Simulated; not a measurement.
# LiIn: how the settings move a calculation

How sensitive is a calculation of LiIn to its settings? A reference run comes first, then one run with altered input.

Program: an electronic-structure code. Level of theory: reference: DFT, PBE, plane-wave PAW, default files, scalar-relativistic. These are calculated values, not measurements.

## 1. The system as given

The structure is cubic, space group Fd-3m (No. 227). Conventional cell: a = 6.786 Å, b = 6.786 Å, c = 6.786 Å, α = 90.00°, β = 90.00°, γ = 90.00°. Li (site symmetry -43m) has 4 Li at 2.94 Å and 4 In at 2.94 Å as nearest neighbours. In (site symmetry -43m) is surrounded by 4 Li at 2.94 Å and 4 In at 2.94 Å.

Structure file:

```
CELL_PARAMETERS angstrom
0.00000 3.39300 3.39300
3.39300 0.00000 3.39300
3.39300 3.39300 0.00000
ATOMIC_POSITIONS crystal
Li 0.00000 0.00000 0.00000
Li 0.25000 0.25000 0.25000
In 0.50000 0.50000 0.50000
In 0.75000 0.75000 0.75000
```

## 2. Baseline

The input, input.yaml:

```yaml
crystal:
  lattice:
    - [0.0, 3.393, 3.393]
    - [3.393, 0.0, 3.393]
    - [3.393, 3.393, 0.0]
  atoms:
    - { symbol: Li, position: [0.0, 0.0, 0.0] }
    - { symbol: Li, position: [0.25, 0.25, 0.25] }
    - { symbol: In, position: [0.5, 0.5, 0.5] }
    - { symbol: In, position: [0.75, 0.75, 0.75] }
kpoints:
  mp_grid: { grid: [7, 7, 7] }
scf:
  occupations: { method: fermi_dirac, width: 0.05 }
hamiltonian:
  xc: pbe
  pseudopotentials: { kind: paw }
output:
  forces: true
  stress: true
  populations: true
  efg:
    quadrupole_moments_barn: { Li: -0.0401, In: 0.772 }
    contact_densities: true
  write_density: true
  write_potential: true
  elf: true
  volumetric_format: npy
relax:
  f_tol: 0.02
  max_steps: 60
```

The run is started by

```console
dft run input.yaml --threads 1 --pin off --max-ram 2560MiB --backend cpu --events-out ev --progress --plain --runs-dir out
```

## 3. Variant: chi_scale 0.0

input.yaml: that of step 2 with these lines changed.

```diff
@@ -14,2 +14,3 @@
   occupations: { method: fermi_dirac, width: 0.05 }
+  initial_density: { chi_scale: 0.0 }
 hamiltonian:
@@ -24,8 +25 @@
     contact_densities: true
-  write_density: true
-  write_potential: true
-  elf: true
-  volumetric_format: npy
-relax:
-  f_tol: 0.02
-  max_steps: 60
```

**Question.** What will these runs give? Wanted: for each run, ending; energy change; pressure; gap; force.

As calculated:

```tsv
run	ending	energy change	pressure (GPa)	gap (eV)	force (eV/Å)	cycles	time
reference	converged	0	1.8	0.00	0.00	7	2.6 s (other work)
1: chi_scale 0.0	converged	0.0 meV/atom	1.8	0.00	0.00	7	2.3 s
```

Times don't compare one to one where runs were asked for different outputs or read a saved state (see the inputs); cycles count all SCF loops of a run, searches for a lower state included, where those made up much of it.

The changed start doesn't alter the result here (within 0.5 meV/atom).

Of two timed runs behind this (inputs of 4 atoms), the shorter took 2.3 s of wall time and the longer 2.6 s, on one thread of Intel Xeon 6975P-C (Granite Rapids). The hosts were shared with other jobs. The program was a development build.
